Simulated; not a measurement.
# HfPd: the cost of one run

Computed with an electronic-structure code (DFT PBE, scalar-relativistic, plane waves, PAW, unless a step's input says otherwise).

1 further run of the same task is left out (it didn't finish).

## 1. The structure to begin with

It takes space group Pm-3m (No. 221, cubic). Conventional cell: a = 3.306 Å, b = 3.306 Å, c = 3.306 Å, α = 90.00°, β = 90.00°, γ = 90.00°. Hf (site symmetry m-3m) has 8 Pd at 2.86 Å as nearest neighbours. Pd (site symmetry m-3m) has 8 Hf at 2.86 Å as nearest neighbours.

Structure file:

```cif
data_structure
_symmetry_space_group_name_H-M 'Pm-3m'
_symmetry_Int_Tables_number 221
_cell_length_a 3.3056
_cell_length_b 3.3056
_cell_length_c 3.3056
_cell_angle_alpha 90.000
_cell_angle_beta 90.000
_cell_angle_gamma 90.000
_cell_volume 36.12
loop_
_atom_site_label
_atom_site_type_symbol
_atom_site_symmetry_multiplicity
_atom_site_Wyckoff_symbol
_atom_site_fract_x
_atom_site_fract_y
_atom_site_fract_z
_atom_site_occupancy
Hf1 Hf 1 a 0.00000 0.00000 0.00000 1
Pd1 Pd 1 b 0.50000 0.50000 0.50000 1
```

The structure comes from the Materials Project (structure only).

## 2. A change within the space group

The change: strain xx, yy, zz, yz, xz, xy = +4.8, +4.8, +4.8, +0.0, +0.0, +0.0 %.

The input, input.yaml:

```yaml
crystal:
  lattice:
    - [3.465244137, 0.0, 0.0]
    - [0.0, 3.465244137, 0.0]
    - [0.0, 0.0, 3.465244137]
  atoms:
    - { symbol: Hf, position: [0.0, 0.0, 0.0] }
    - { symbol: Pd, position: [0.5, 0.5, 0.5] }
basis:
  ecutwfc: 420
kpoints:
  mp_grid: { grid: [12, 12, 12] }
hamiltonian:
  xc: pbe
scf:
  occupations: { method: gaussian, width: 0.1 }
output:
  forces: true
  stress: true
  eigenvalues: true
```

Run with:

```sh
> dft run input.yaml --threads 1 --pin off --max-ram 1331MiB --backend cpu --events-out ev --progress --plain --runs-dir out
```

Q: Estimate wall time and peak memory on 1 thread of an Arm CPU, shared host.

About 3.8 s, with a peak of 0.36 GiB.
